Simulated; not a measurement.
# Alloy of GaAs and GaN (1 of 64 As sites exchanged), 128 atoms, part 3 of 4

PAW. The steps go on from the part before.

## (4) r²SCAN on the same atoms

The input, in.yaml:

```yaml
crystal:
  lattice:
    - [0.000000, 11.280317, 11.280317]
    - [11.280317, 0.000000, 11.280317]
    - [11.280317, 11.280317, 0.000000]
  atoms:
    - { symbol: Ga, position: [0.000107, 0.000258, 0.003082] }
    - { symbol: Ga, position: [0.496737, 0.000190, 0.003211] }
    - { symbol: Ga, position: [0.000042, 0.496903, 0.003234] }
    - { symbol: Ga, position: [0.009547, 0.009647, 0.470969] }
    - { symbol: Ga, position: [0.249176, 0.249383, 0.251195] }
    - { symbol: Ga, position: [0.499902, 0.500065, 0.000103] }
    - { symbol: Ga, position: [0.499831, 0.000084, 0.500061] }
    - { symbol: Ga, position: [0.749824, 0.249763, 0.250993] }
    - { symbol: Ga, position: [0.999994, 0.500028, 0.499964] }
    - { symbol: Ga, position: [0.249620, 0.749994, 0.250952] }
    - { symbol: Ga, position: [0.249881, 0.250117, 0.749981] }
    - { symbol: Ga, position: [0.499928, 0.500099, 0.499796] }
    - { symbol: Ga, position: [0.750033, 0.750216, 0.250119] }
    - { symbol: Ga, position: [0.749922, 0.250734, 0.749366] }
    - { symbol: Ga, position: [0.250597, 0.750091, 0.749322] }
    - { symbol: Ga, position: [0.749940, 0.750180, 0.749579] }
    - { symbol: Ga, position: [0.009613, 0.009790, 0.259887] }
    - { symbol: Ga, position: [0.249257, 0.249486, 0.000177] }
    - { symbol: Ga, position: [0.497092, 0.999894, 0.250006] }
    - { symbol: Ga, position: [0.749837, 0.250748, 0.000018] }
    - { symbol: Ga, position: [0.999701, 0.497275, 0.249944] }
    - { symbol: Ga, position: [0.250526, 0.749951, 0.000082] }
    - { symbol: Ga, position: [0.999680, 0.999894, 0.747382] }
    - { symbol: Ga, position: [0.249897, 0.250081, 0.500096] }
    - { symbol: Ga, position: [0.499893, 0.500111, 0.250132] }
    - { symbol: Ga, position: [0.749959, 0.750134, 0.000269] }
    - { symbol: Ga, position: [0.499897, 0.000079, 0.750227] }
    - { symbol: Ga, position: [0.749962, 0.249420, 0.499504] }
    - { symbol: Ga, position: [0.999896, 0.500153, 0.750158] }
    - { symbol: Ga, position: [0.249225, 0.750094, 0.499525] }
    - { symbol: Ga, position: [0.499762, 0.499975, 0.750094] }
    - { symbol: Ga, position: [0.749815, 0.749982, 0.500774] }
    - { symbol: Ga, position: [0.000820, 0.249810, 0.999987] }
    - { symbol: Ga, position: [0.220770, 0.009695, 0.259662] }
    - { symbol: Ga, position: [0.499159, 0.250762, 0.000089] }
    - { symbol: Ga, position: [0.752930, 0.000249, 0.250301] }
    - { symbol: Ga, position: [0.999915, 0.750237, 0.000206] }
    - { symbol: Ga, position: [0.000961, 0.249397, 0.499394] }
    - { symbol: Ga, position: [0.249764, 0.500088, 0.250130] }
    - { symbol: Ga, position: [0.499343, 0.750172, 0.000144] }
    - { symbol: Ga, position: [0.249831, 0.000116, 0.750037] }
    - { symbol: Ga, position: [0.499780, 0.250117, 0.500122] }
    - { symbol: Ga, position: [0.753077, 0.496928, 0.250199] }
    - { symbol: Ga, position: [0.753106, 0.000121, 0.746926] }
    - { symbol: Ga, position: [0.000734, 0.750028, 0.499842] }
    - { symbol: Ga, position: [0.249645, 0.500094, 0.750106] }
    - { symbol: Ga, position: [0.499156, 0.750054, 0.500791] }
    - { symbol: Ga, position: [0.749873, 0.500137, 0.750058] }
    - { symbol: Ga, position: [0.249567, 0.000909, 0.000062] }
    - { symbol: Ga, position: [0.749976, 0.000120, 0.000254] }
    - { symbol: Ga, position: [0.009553, 0.220907, 0.259768] }
    - { symbol: Ga, position: [0.250471, 0.499384, 0.000145] }
    - { symbol: Ga, position: [0.249106, 0.001158, 0.499440] }
    - { symbol: Ga, position: [0.499818, 0.249998, 0.250153] }
    - { symbol: Ga, position: [0.749959, 0.499507, 0.000158] }
    - { symbol: Ga, position: [0.749774, 0.000856, 0.499928] }
    - { symbol: Ga, position: [0.000084, 0.753102, 0.250339] }
    - { symbol: Ga, position: [0.999928, 0.249965, 0.750047] }
    - { symbol: Ga, position: [0.249819, 0.500020, 0.500157] }
    - { symbol: Ga, position: [0.496688, 0.753214, 0.250268] }
    - { symbol: Ga, position: [0.499909, 0.249824, 0.750117] }
    - { symbol: Ga, position: [0.749856, 0.499368, 0.500797] }
    - { symbol: Ga, position: [0.000009, 0.753207, 0.746989] }
    - { symbol: Ga, position: [0.499829, 0.750052, 0.750130] }
    - { symbol: As, position: [0.062504, 0.062728, 0.069074] }
    - { symbol: As, position: [0.561879, 0.063046, 0.062565] }
    - { symbol: As, position: [0.062797, 0.562165, 0.062527] }
    - { symbol: As, position: [0.061835, 0.062106, 0.556824] }
    - { symbol: As, position: [0.312206, 0.312447, 0.312548] }
    - { symbol: As, position: [0.562357, 0.562556, 0.062575] }
    - { symbol: As, position: [0.562388, 0.062587, 0.562550] }
    - { symbol: As, position: [0.818942, 0.306194, 0.312419] }
    - { symbol: As, position: [0.062322, 0.562663, 0.562517] }
    - { symbol: As, position: [0.305954, 0.819131, 0.312441] }
    - { symbol: As, position: [0.312227, 0.312397, 0.812681] }
    - { symbol: As, position: [0.562283, 0.562486, 0.562546] }
    - { symbol: As, position: [0.812510, 0.812711, 0.313102] }
    - { symbol: As, position: [0.812370, 0.312597, 0.812485] }
    - { symbol: As, position: [0.312316, 0.812562, 0.812553] }
    - { symbol: As, position: [0.812504, 0.812640, 0.812144] }
    - { symbol: As, position: [0.311739, 0.311947, 0.063169] }
    - { symbol: As, position: [0.562850, 0.062223, 0.312278] }
    - { symbol: As, position: [0.812863, 0.312028, 0.063039] }
    - { symbol: As, position: [0.062008, 0.563035, 0.312217] }
    - { symbol: As, position: [0.311879, 0.812983, 0.063015] }
    - { symbol: As, position: [0.062065, 0.062216, 0.813023] }
    - { symbol: As, position: [0.312332, 0.312555, 0.562532] }
    - { symbol: As, position: [0.562788, 0.562945, 0.311975] }
    - { symbol: As, position: [0.812420, 0.812641, 0.062635] }
    - { symbol: As, position: [0.562829, 0.061993, 0.812950] }
    - { symbol: As, position: [0.812943, 0.311932, 0.561945] }
    - { symbol: As, position: [0.061831, 0.562943, 0.812980] }
    - { symbol: As, position: [0.311732, 0.813151, 0.561905] }
    - { symbol: As, position: [0.562309, 0.562486, 0.812528] }
    - { symbol: As, position: [0.812806, 0.812953, 0.562118] }
    - { symbol: As, position: [0.062185, 0.306174, 0.069215] }
    - { symbol: As, position: [0.306548, 0.062095, 0.312155] }
    - { symbol: As, position: [0.562316, 0.312530, 0.062593] }
    - { symbol: As, position: [0.818788, 0.062676, 0.312847] }
    - { symbol: As, position: [0.062851, 0.812699, 0.062769] }
    - { symbol: As, position: [0.062350, 0.312407, 0.562437] }
    - { symbol: As, position: [0.312251, 0.562625, 0.312637] }
    - { symbol: As, position: [0.561828, 0.812674, 0.062753] }
    - { symbol: As, position: [0.312232, 0.062594, 0.812694] }
    - { symbol: As, position: [0.562483, 0.312411, 0.562439] }
    - { symbol: As, position: [0.812273, 0.562146, 0.313093] }
    - { symbol: As, position: [0.812259, 0.063037, 0.812175] }
    - { symbol: As, position: [0.062149, 0.819186, 0.556213] }
    - { symbol: As, position: [0.312232, 0.562521, 0.812577] }
    - { symbol: As, position: [0.562293, 0.812528, 0.562607] }
    - { symbol: As, position: [0.812337, 0.562566, 0.812576] }
    - { symbol: As, position: [0.305991, 0.062392, 0.069119] }
    - { symbol: As, position: [0.812528, 0.063062, 0.062736] }
    - { symbol: As, position: [0.061907, 0.306778, 0.312118] }
    - { symbol: As, position: [0.312384, 0.562451, 0.062581] }
    - { symbol: As, position: [0.312209, 0.062523, 0.562420] }
    - { symbol: As, position: [0.562456, 0.312450, 0.312598] }
    - { symbol: As, position: [0.812512, 0.562009, 0.062697] }
    - { symbol: As, position: [0.819010, 0.062323, 0.556187] }
    - { symbol: As, position: [0.062549, 0.819043, 0.312789] }
    - { symbol: As, position: [0.062367, 0.312491, 0.812621] }
    - { symbol: As, position: [0.312251, 0.562630, 0.562428] }
    - { symbol: As, position: [0.561955, 0.812464, 0.313083] }
    - { symbol: As, position: [0.562350, 0.312439, 0.812539] }
    - { symbol: As, position: [0.812425, 0.562469, 0.562543] }
    - { symbol: As, position: [0.062891, 0.812488, 0.812140] }
    - { symbol: As, position: [0.562343, 0.812528, 0.812558] }
    - { symbol: N, position: [0.062435, 0.062598, 0.312628] }
kpoints:
  mp_grid: { grid: [1, 1, 1] }
hamiltonian:
  xc: r2scan
scf:
  occupations: { method: fermi_dirac, width: 0.01 }
output:
  forces: true
  eigenvalues: true
  populations: true
  eigenstates: { kpoints: [[0, 0, 0]], e_range: [-6.0, 6.0], localisation: true }
```

The log of the run:

```text
Pseudopotentials: kind: paw
Functional definition: r2SCAN
  parameter k0 = 0.174
  parameter k1 = 0.065
  parameter a1 = 4.9479
  exchange = r2scan_x(k0 = k0, k1 = k1, a1 = a1)
  correlation = r2scan_c
Crystal: 128 atoms, lattice volume = 2870.740 Å³
Basis set: ecut = 500 eV, 72929 PW (Γ), exchange–correlation on 480×480×480 points (64 copies of the dense FFT grid, shifted against one another)
Bands: 1070, of which v1, the nominal top of the filled ones, is band 891 counted from 1 (890 counted from 0)
Symmetry: 1 space group operations
Space group: P1 (ITA 1), of the structure as read, at distance tolerance 1.4e-4 Å
k-points: 1
Non-local potential: Ga, projectors of the file, l = 0: 2, l = 1: 2, l = 2: 3, l = 3: 1
Non-local potential: As, projectors of the file, l = 0: 2, l = 1: 2, l = 2: 3, l = 3: 1
Non-local potential: N, projectors of the file, l = 0: 2, l = 1: 2, l = 2: 1
PAW form: soft (Blöchl's): semilocal exchange-correlation on the pseudo side does not see the compensation charge
PAW frozen core: Ga, regenerated for the run's functional (the file was generated under x = pbe(κ = 0.804, μ = 0.2195149727645171), c = pbe(β = 0.06672455060314922))
PAW frozen core: As, regenerated for the run's functional (the file was generated under x = pbe(κ = 0.804, μ = 0.2195149727645171), c = pbe(β = 0.06672455060314922))
PAW frozen core: N, regenerated for the run's functional (the file was generated under x = pbe(κ = 0.804, μ = 0.2195149727645171), c = pbe(β = 0.06672455060314922))
PAW one-centre angular grid: Ga, 590 points (default); XC on 160 Gauss nodes
PAW one-centre angular grid: As, 590 points (default); XC on 160 Gauss nodes
PAW one-centre angular grid: N, 302 points (default); XC on 160 Gauss nodes
Initial density: superposition of atomic densities (neutral atoms: chi_scale 0, normalization atom), corrected by the library's trained network
Initial wavefunctions: pseudopotential atomic-orbital guess
Functional: x = r2scan, c = r2scan; τ floored in thin density (d = 2e-4 eV/Å³)
SCF iter   1: F=—  HF=-549476.235578 eV  |F-HF|=—  |Δ(HF+E_count)|=         —  Δρ=9.01e-3  dr2=9.78e-1  dr2_τ=3.75e-1  ethr=1.77e-3  ⟨swp⟩=6.0  Hψ=4175  notcnv=0
preconditioner: auto → Resta (q_TF=auto, 2.520 Å⁻¹)  ε∞=3.3  [insulator: Δε(μ)=0.577 eV  Ē_g=15.360 eV  σ=0.010 eV  W_gap=1.00  n_scr=748 (ndim 8)  ℏωp=23.5 eV  f_vac=0.085  D(μ)=0.00/eV (n_scr^D=0)  ε∞_Penn≈3.3]
SCF iter   2: F=—  HF=-549477.038863 eV  |F-HF|=—  |Δ(HF+E_count)|=   8.03e-1  Δρ=3.28e-3  dr2=1.92e-1  dr2_τ=2.88e-3  ethr=5.49e-5  ⟨swp⟩=3.0  Hψ=2131  notcnv=0  defer=174
SCF iter   3: F=—  HF=-549477.053235 eV  |F-HF|=—  |Δ(HF+E_count)|=   1.44e-2  Δρ=2.20e-3  dr2=7.13e-2  dr2_τ=6.19e-4  ethr=1.07e-5  ⟨swp⟩=2.0  Hψ=1477  notcnv=0  defer=174
SCF iter   4: F=—  HF=-549477.065618 eV  |F-HF|=—  |Δ(HF+E_count)|=   1.24e-2  Δρ=3.60e-4  dr2=3.79e-3  dr2_τ=4.30e-4  ethr=4.00e-6  ⟨swp⟩=2.0  Hψ=1477  notcnv=0  defer=174
SCF iter   5: F=—  HF=-549477.056061 eV  |F-HF|=—  |Δ(HF+E_count)|=   9.56e-3  Δρ=1.64e-4  dr2=5.19e-4  dr2_τ=2.62e-5  ethr=2.13e-7  ⟨swp⟩=2.0  Hψ=1788  notcnv=0  defer=174
SCF iter   6: F=—  HF=-549477.056556 eV  |F-HF|=—  |Δ(HF+E_count)|=   4.95e-4  Δρ=9.26e-5  dr2=3.42e-4  dr2_τ=2.72e-5  ethr=2.91e-8  ⟨swp⟩=2.0  Hψ=1472  notcnv=0  defer=174
SCF iter   7: F=—  HF=-549477.056506 eV  |F-HF|=—  |Δ(HF+E_count)|=   4.95e-5  Δρ=2.67e-5  dr2=2.65e-5  dr2_τ=2.00e-7  ethr=1.92e-8  ⟨swp⟩=2.0  Hψ=1472  notcnv=0  defer=174
SCF iter   8: F=—  HF=-549477.061872 eV  |F-HF|=—  |Δ(HF+E_count)|=   5.37e-3  Δρ=6.79e-6  dr2=1.35e-6  dr2_τ=2.16e-8  ethr=1.49e-9  ⟨swp⟩=2.0  Hψ=1472  notcnv=0  defer=174
SCF iter   9: F=—  HF=-549477.061873 eV  |F-HF|=—  |Δ(HF+E_count)|=   6.93e-7  Δρ=2.38e-6  dr2=2.33e-7  dr2_τ=2.29e-9  ethr=7.58e-11  ⟨swp⟩=2.0  Hψ=1787  notcnv=0  defer=174
SCF iter  10: F=-549477.061873 eV  HF=-549477.061873 eV  |F-HF|=1.03e-7  |Δ(HF+E_count)|=   7.31e-8  Δρ=9.79e-7  dr2=8.92e-8  dr2_τ=4.90e-10  ethr=5.61e-12  ⟨swp⟩=11.0  Hψ=5759  notcnv=0
SCF 1 converged in 10 iterations: F = -549477.061873 eV  dr2 = 8.92e-8
NSCF: frozen V_eff on 1 k-points
SCF converged after 10 iterations
Free energy (F): -549477.061873 eV
Harris-Foulkes:  -549477.061873 eV  (|F-HF|=1.03e-7)
Internal energy: -549477.061873 eV  (E = F + TS)
E sigma→0 (E₀):  -549477.061873 eV
Fermi energy:    8.289631 eV
--- Per-component energies (eV) ---
  E_band       = -20808.164232
  E_kinetic    = 14038.898175
  E_local      = -248874.016430  (includes V_loc(G=0)·N_el)
  E_nonlocal   = -14799.093052
  E_hartree    = 125513.723501
  E_xc         = -8722.908972
  E_vxc        = -9200.809501  (∫ρ·V_xc dr)
  E_paw        = -244854.852038  (= ΣΔE_a)
  E_vpaw       = -13479.177893  (= ΣTr[D̂ρ^β])
  E_aug_tail   = -0.002655  (compensation charges beyond the density's cutoff)
  E_vtau       = 478.590955  (kinetic-family band-sum trace: ∫τ·v_τ [+ j·A + Jᵃ·Aᵃ] dr)
  E_ewald      = -171645.167678
  E_core_change = -133.642724  (= ΣΔE_core)
  E_smearing   = -0.000000  (= −TS)
  E_closure    = 0.000000  (closes the sum)
  Σ components = -549477.061873   (vs F -549477.061873, Δ=0.00e0)
--- Forces (eV/Å), atoms counted from 1 ---
  atom   1  Ga     0.00734627     0.00356238    -0.00536034
  atom   2  Ga    -0.02087819    -0.00534767     0.00040328
  atom   3  Ga    -0.00596554    -0.02515704    -0.00375291
  atom   4  Ga     0.07682107     0.06926506    -0.05603881
  atom   5  Ga    -0.00918042    -0.00548458    -0.02476679
  atom   6  Ga    -0.00798631    -0.00460429    -0.00598905
  atom   7  Ga    -0.01638900    -0.01616341     0.00848389
  atom   8  Ga    -0.01046685     0.02422578    -0.00564762
  atom   9  Ga    -0.01414872    -0.01752022     0.00150260
  atom  10  Ga     0.02421602    -0.00857665    -0.00603515
  atom  11  Ga    -0.00407005    -0.00272884    -0.01468320
  atom  12  Ga    -0.01662811    -0.01386908     0.00504475
  atom  13  Ga    -0.00661921    -0.00748964    -0.01088114
  atom  14  Ga    -0.01138439    -0.00357436    -0.01070616
  atom  15  Ga    -0.00228524    -0.01233462    -0.01195991
  atom  16  Ga    -0.00915394    -0.00551027    -0.00918867
  atom  17  Ga    -0.07182908    -0.07993179    -0.07273756
  atom  18  Ga    -0.00447669    -0.00245578    -0.01657951
  atom  19  Ga     0.00792045     0.01846337     0.02106197
  atom  20  Ga    -0.00967854     0.00476557    -0.00919446
  atom  21  Ga     0.02229605     0.00517440     0.02017575
  atom  22  Ga     0.00392715    -0.01092056    -0.00733584
  atom  23  Ga     0.01962761     0.01735937     0.01038444
  atom  24  Ga    -0.01299448    -0.01183997    -0.01237686
  atom  25  Ga    -0.00362466     0.00055318    -0.00196988
  atom  26  Ga    -0.01169961    -0.01241597    -0.01224742
  atom  27  Ga    -0.00287187    -0.00716571     0.00031514
  atom  28  Ga    -0.01778683    -0.00318863    -0.00203061
  atom  29  Ga    -0.00480877    -0.00272183    -0.00588588
  atom  30  Ga    -0.00203227    -0.01746962     0.00071058
  atom  31  Ga    -0.00863887    -0.00665181    -0.00556867
  atom  32  Ga    -0.00970582    -0.01015347     0.00247698
  atom  33  Ga    -0.00576384     0.02322739    -0.01391745
  atom  34  Ga    -0.05756185     0.07775391     0.07501063
  atom  35  Ga    -0.01132034     0.00004080    -0.01409910
  atom  36  Ga    -0.00231444     0.00142644     0.00403849
  atom  37  Ga    -0.00866009    -0.00662731    -0.00840586
  atom  38  Ga    -0.02608088    -0.00688260    -0.00903016
  atom  39  Ga     0.00326548    -0.01362311    -0.01669261
  atom  40  Ga    -0.00748317    -0.00423596    -0.00853584
  atom  41  Ga     0.00642344    -0.01541630    -0.01593649
  atom  42  Ga    -0.01670078    -0.00341638    -0.00423906
  atom  43  Ga    -0.00076702    -0.02531394    -0.01166865
  atom  44  Ga     0.00213761    -0.01039448    -0.02220120
  atom  45  Ga    -0.00700093    -0.01004125     0.02260012
  atom  46  Ga     0.00261098    -0.01339370    -0.01638185
  atom  47  Ga    -0.01203678    -0.01295093    -0.00184210
  atom  48  Ga    -0.00838013    -0.00430605    -0.00770405
  atom  49  Ga     0.02493493    -0.00837222    -0.00854984
  atom  50  Ga    -0.00411804    -0.01171196    -0.00720008
  atom  51  Ga     0.07515486    -0.06699978     0.06934776
  atom  52  Ga    -0.00635359    -0.00872327    -0.01210683
  atom  53  Ga    -0.00784483    -0.02677900    -0.00483600
  atom  54  Ga    -0.01765548     0.00745015    -0.01477912
  atom  55  Ga    -0.00611560    -0.00452144    -0.00914659
  atom  56  Ga    -0.00821236    -0.01103974     0.02663687
  atom  57  Ga     0.00436950    -0.00763547     0.00299529
  atom  58  Ga    -0.01221807     0.00485905    -0.01571397
  atom  59  Ga    -0.00732770    -0.01253533    -0.00356304
  atom  60  Ga    -0.02417864    -0.00067467    -0.00746554
  atom  61  Ga    -0.01654425     0.00447044    -0.01640166
  atom  62  Ga    -0.01377478    -0.01095244    -0.00472380
  atom  63  Ga    -0.00919496    -0.00285895    -0.02258318
  atom  64  Ga    -0.00709948    -0.00585265    -0.00525082
  atom  65  As    -0.02284482    -0.02211796    -0.01530699
  atom  66  As     0.00489716     0.01339664     0.00036098
  atom  67  As     0.01293775     0.00741106    -0.00076864
  atom  68  As    -0.00741534    -0.00619051     0.07386924
  atom  69  As     0.01042515     0.00922410     0.00271902
  atom  70  As     0.00542554     0.00389006     0.00683895
  atom  71  As     0.01420422     0.00487284    -0.00607614
  atom  72  As     0.02681956    -0.01558704    -0.00991847
  atom  73  As     0.00277173     0.01623963    -0.00165401
  atom  74  As    -0.02079900     0.03064059    -0.00884700
  atom  75  As     0.00986154     0.00717795     0.01584182
  atom  76  As     0.00996221     0.00923010     0.00053780
  atom  77  As    -0.00084084     0.00220221     0.01560136
  atom  78  As     0.00952161     0.00265320     0.01077619
  atom  79  As    -0.00006926     0.01026434     0.01358966
  atom  80  As     0.00698764     0.00676650     0.01193589
  atom  81  As     0.00283559     0.00050303     0.03260496
  atom  82  As    -0.01217170    -0.01390130    -0.01514257
  atom  83  As     0.01152159    -0.02355305     0.01109175
  atom  84  As    -0.01196125    -0.00885256    -0.01070653
  atom  85  As    -0.02089921     0.01172073     0.01004453
  atom  86  As    -0.01271947    -0.01317843    -0.01333204
  atom  87  As     0.00644265     0.00525867     0.00448092
  atom  88  As     0.02089192     0.01990046     0.01362525
  atom  89  As     0.00777729     0.01024323     0.00807110
  atom  90  As     0.01858882     0.01295391     0.01583135
  atom  91  As     0.03412977     0.00260367     0.00282045
  atom  92  As     0.01380540     0.01802342     0.01978560
  atom  93  As     0.00297107     0.03567243    -0.00006207
  atom  94  As     0.00803655     0.00645206     0.00637340
  atom  95  As     0.01280505     0.01194149    -0.02138724
  atom  96  As    -0.01244411    -0.02007627     0.03252891
  atom  97  As     0.07102845    -0.00990041    -0.00843537
  atom  98  As     0.01382260     0.00026445     0.01097190
  atom  99  As    -0.01619456    -0.02167094    -0.01793125
  atom 100  As     0.01446146     0.00111616     0.00108457
  atom 101  As     0.00256990     0.00943030     0.01109835
  atom 102  As    -0.00415188     0.01257673     0.00338002
  atom 103  As     0.01102019     0.00727152     0.00980970
  atom 104  As    -0.00709365     0.00377012     0.01565789
  atom 105  As     0.01553805     0.00693764     0.00712000
  atom 106  As    -0.00208135     0.00744784     0.01373104
  atom 107  As    -0.00073158     0.01558846     0.00828060
  atom 108  As    -0.01253312     0.03838296    -0.02463132
  atom 109  As    -0.00184257     0.00957862     0.01078953
  atom 110  As     0.01299451     0.00935378     0.00116091
  atom 111  As     0.00830778     0.00516030     0.00705990
  atom 112  As    -0.01899076    -0.00896873     0.03050239
  atom 113  As    -0.00173078     0.01421159     0.00058921
  atom 114  As    -0.00802733     0.07504601    -0.00868169
  atom 115  As     0.00395397     0.01191002     0.00995847
  atom 116  As     0.01073474     0.00472394     0.01017846
  atom 117  As     0.01694582    -0.00604799     0.00309711
  atom 118  As     0.00928447     0.01320801     0.01118679
  atom 119  As     0.03365940    -0.01179242    -0.02133077
  atom 120  As    -0.02781071    -0.01640374    -0.02551802
  atom 121  As     0.00421651    -0.00295282     0.01635241
  atom 122  As     0.00955023     0.01408441     0.00628959
  atom 123  As     0.00750088    -0.00118160     0.01244932
  atom 124  As     0.01114546    -0.00226833     0.01032228
  atom 125  As     0.01144111     0.01177917     0.00114639
  atom 126  As     0.01312454    -0.00051395     0.00532997
  atom 127  As     0.00799663     0.00912172     0.00683535
  atom 128  N     -0.00060535     0.00088777    -0.00125927
  max |Σ_I F_I| component: 2.19e-6 eV/Å
--- Band table (eV) ---
  k-point 0: bands = [... 879 lower levels ..., "7.3049", "7.3050", "7.3076", "7.3077", "7.3647", "7.3648", "7.3716", "7.3719", "7.3721", "7.9915", "7.9964", "7.9964", "8.5733", "9.2562", "9.3843", "9.3844", "9.3878", "9.6136", "9.6874", "9.6879", "9.7668", "9.8049", "9.8053", "9.8098", ... 167 higher levels ...]
--- Löwdin populations: 128 sites ---
  site symbol       q [e]
     0     Ga     12.8782
     1     Ga     12.8782
[... 126 atoms left out ...]
  spilling = 0.001524 (of n_electrons = 1782.000000)
```

It took 12 s on 1 × NVIDIA GB300 Max-Q with 32 threads of Arm Neoverse-V2, shared host; peak host memory 9.1 GiB.

Top filled level 7.996 eV, lowest empty level 8.573 eV: 0.58 eV apart at the Γ point alone.

Frontier states and how far they spread:

```tsv
level (eV)	spin	filling	atoms sharing it	main element	its share	largest atom
0.00	both	2.00	99.9	As	0.74	–
0.00	both	2.00	99.8	As	0.74	–
0.00	both	2.00	99.7	As	0.74	–
0.58	both	0.00	43.1	Ga	0.57	–
```

On these atoms r²SCAN leaves forces up to 0.13 eV/Å (on Ga17), as they were relaxed at another level of theory (and may have been on other k points).

(Part 3 of 4 ends here.)
